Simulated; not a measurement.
# SiH4 (silane) at wB97M-V/cc-pVTZ

What is the electronic atomisation energy of SiH4 (silane) at wB97M-V/cc-pVTZ? 

Program for the calculation: unnamed code.

## Step 1: The system as given

The species is SiH4 (5 atoms), meant as a singlet with charge 0. As SMILES, `[SiH4]`. The coordinates come from a PBE0-D4/def2-TZVP relaxation.

Bond lengths: Si1–H2 1.485 Å, Si1–H3 1.485 Å, Si1–H4 1.485 Å, Si1–H5 1.485 Å. Angles: H2–Si1–H3 109.5°, H2–Si1–H4 109.5°, H2–Si1–H5 109.5°, H3–Si1–H4 109.5°, H3–Si1–H5 109.5°, H4–Si1–H5 109.5°.

## Step 2: The energy at wB97M-V/cc-pVTZ

Contents of in.yaml:

```yaml
crystal:
  periodic: [false, false, false]
  atoms:
    - {symbol: Si, position_ang: [-0.000000, 0.000000, -0.000100]}
    - {symbol: H, position_ang: [0.967600, -0.688400, 0.890900]}
    - {symbol: H, position_ang: [-1.331000, 0.044900, 0.656000]}
    - {symbol: H, position_ang: [-0.105100, -0.740300, -1.282600]}
    - {symbol: H, position_ang: [0.468500, 1.383800, -0.264200]}
basis:
  gaussian: {orbitals: cc-pVTZ}
magnetization: {spin_polarized: false}
hamiltonian: {xc: {name: wB97M-V}}
accuracy: high
output: {orbitals: {seedname: orbitals}}
```

Command:

```bash
$ dft run in.yaml --threads 1 --pin off --max-ram 3480MiB --events-out events.jsonl --progress --plain --runs-dir runs
```

The log of the run:

```text
Warning: RAYON_NUM_THREADS=1 ignored (pool sized by the plan → 1); use --threads N
Functional definition: wB97M-V
  name "wB97M-V"
  parameter omega = 0.3/bohr
  parameter cx = 0.15
  parameter cx01 = 1.007
  parameter cx10 = 0.259
  parameter css00 = 0.443
  parameter css04 = -1.437
  parameter css10 = -4.535
  parameter css20 = -3.390
  parameter css43 = 4.278
  parameter cos00 = 1.000
  parameter cos10 = 1.358
  parameter cos20 = 2.924
  parameter cos21 = -8.812
  parameter cos60 = -1.390
  parameter cos61 = 9.142
  parameter b = 6.0
  parameter c = 0.01
  gx(w, u) = 1 - cx + cx01*u + cx10*w
  gss(w, u) = css00 + css04*u^4 + css10*w + css20*w^2 + css43*w^4*u^3
  gos(w, u) = cos00 + cos10*w + (cos20 + cos21*u)*w^2 + (cos60 + cos61*u)*w^6
  exchange = spin_sum(e_x_unif_sr(omega)*gx(b97_w, b97_u_x)) + cx*exact_x_sr(omega) + exact_x_lr(omega)
  correlation = spin_sum(e_c_pw_mod_same_spin*gss(b97_w, b97_u_same))
      + integral(e_c_pw_mod_opposite_spin*gos(b97_w_opposite, b97_u_opposite)) + vv10(b, c)
1521 factors; integrals over basis functions are off by at most 3.1e-9 eV
275 factors; integrals over basis functions are off by at most 2.1e-9 eV
mean field evaluation 1: about -7941.4585 eV, gradient 5.9e0 eV
mean field evaluation 2: about -7941.5794 eV, gradient 9.8e-1 eV
mean field evaluation 4: about -7941.5914 eV, gradient 1.8e-1 eV
mean field evaluation 8: about -7941.5917 eV, gradient 2.3e-3 eV
mean field -7941.59169186 eV, -291.8481116715 hartree, gradient 7.1e-8 eV, S^2 0.000000; 0 other end points of the search recorded, 0 dependent functions left out
reference -7941.59169593 eV, -291.8481118212 hartree; 9, 9 occupied and 81, 81 virtual orbitals, 1521 factors
Total energy: -7941.59169593 eV, -291.8481118212 hartree
```

It took 17 s on 1 thread of Arm Neoverse V1, shared host; peak memory 0.33 GiB.

## Step 3: The H atom

Contents of job.yaml:

```yaml
crystal:
  periodic: [false, false, false]
  atoms:
    - {symbol: H, position_ang: [0.000000, 0.000000, 0.000000]}
basis:
  gaussian: {orbitals: cc-pVTZ}
magnetization: {spin_polarized: true, initial_magnetization: 1}
accuracy: high
total_charge: 0
hamiltonian: {xc: {name: wB97M-V}}
```

Command:

```bash
$ dft run job.yaml --threads 1 --pin off --max-ram 3480MiB --events-out events.jsonl --progress --plain --runs-dir runs
```

The log of the run (excerpt; [...] marks lines left out):

```text
Warning: RAYON_NUM_THREADS=1 ignored (pool sized by the plan → 1); use --threads N
Functional definition: wB97M-V
  name "wB97M-V"
[...]
  gx(w, u) = 1 - cx + cx01*u + cx10*w
  gss(w, u) = css00 + css04*u^4 + css10*w + css20*w^2 + css43*w^4*u^3
  gos(w, u) = cos00 + cos10*w + (cos20 + cos21*u)*w^2 + (cos60 + cos61*u)*w^6
[...]
      + integral(e_c_pw_mod_opposite_spin*gos(b97_w_opposite, b97_u_opposite)) + vv10(b, c)
92 factors; integrals over basis functions are off by at most 8.9e-10 eV
55 factors; integrals over basis functions are off by at most 4.4e-10 eV
[...]
mean field -13.44552656 eV, -0.4941139873 hartree, gradient 2.4e-8 eV, S^2 0.750000; 0 other end points of the search recorded, 0 dependent functions left out
reference -13.44552900 eV, -0.4941140772 hartree; 1, 0 occupied and 13, 14 virtual orbitals, 92 factors
Total energy: -13.44552900 eV, -0.4941140772 hartree
```

Run time: 0.76 s. Hardware: 1 thread of Arm Neoverse V1, shared host; peak memory 0.1 GiB.

## Step 4: The Si atom at the same level

Contents of in.yaml:

```yaml
crystal:
  periodic: [false, false, false]
  atoms:
    - {symbol: Si, position_ang: [0.000000, 0.000000, 0.000000]}
basis:
  gaussian:
    orbitals: cc-pVTZ
magnetization:
  spin_polarized: true
  initial_magnetization: 2
hamiltonian:
  xc: {name: wB97M-V}
accuracy: high
```

Run the same way, it converges to -289.35714 Eh (log not shown).

## Step 5: Outcome

At wB97M-V/cc-pVTZ:

| quantity | value |
| --- | --- |
| molecule: total energy | -291.84811 Eh |
| molecule: HOMO energy | -12.14 eV |
| molecule: LUMO energy | 2.92 eV |
| molecule: HOMO–LUMO gap | 15.06 eV |
| H atom: total energy | -0.49411 Eh |
| H atom: ⟨S²⟩ | 0.750 |
| Si atom: total energy | -289.35714 Eh |
| Si atom: ⟨S²⟩ | 2.001 |
| electronic atomisation energy | 14.001 eV |

In words: Taking the molecule apart into free atoms costs 14.00 eV (1351 kJ/mol), before zero-point energy and without spin-orbit coupling.
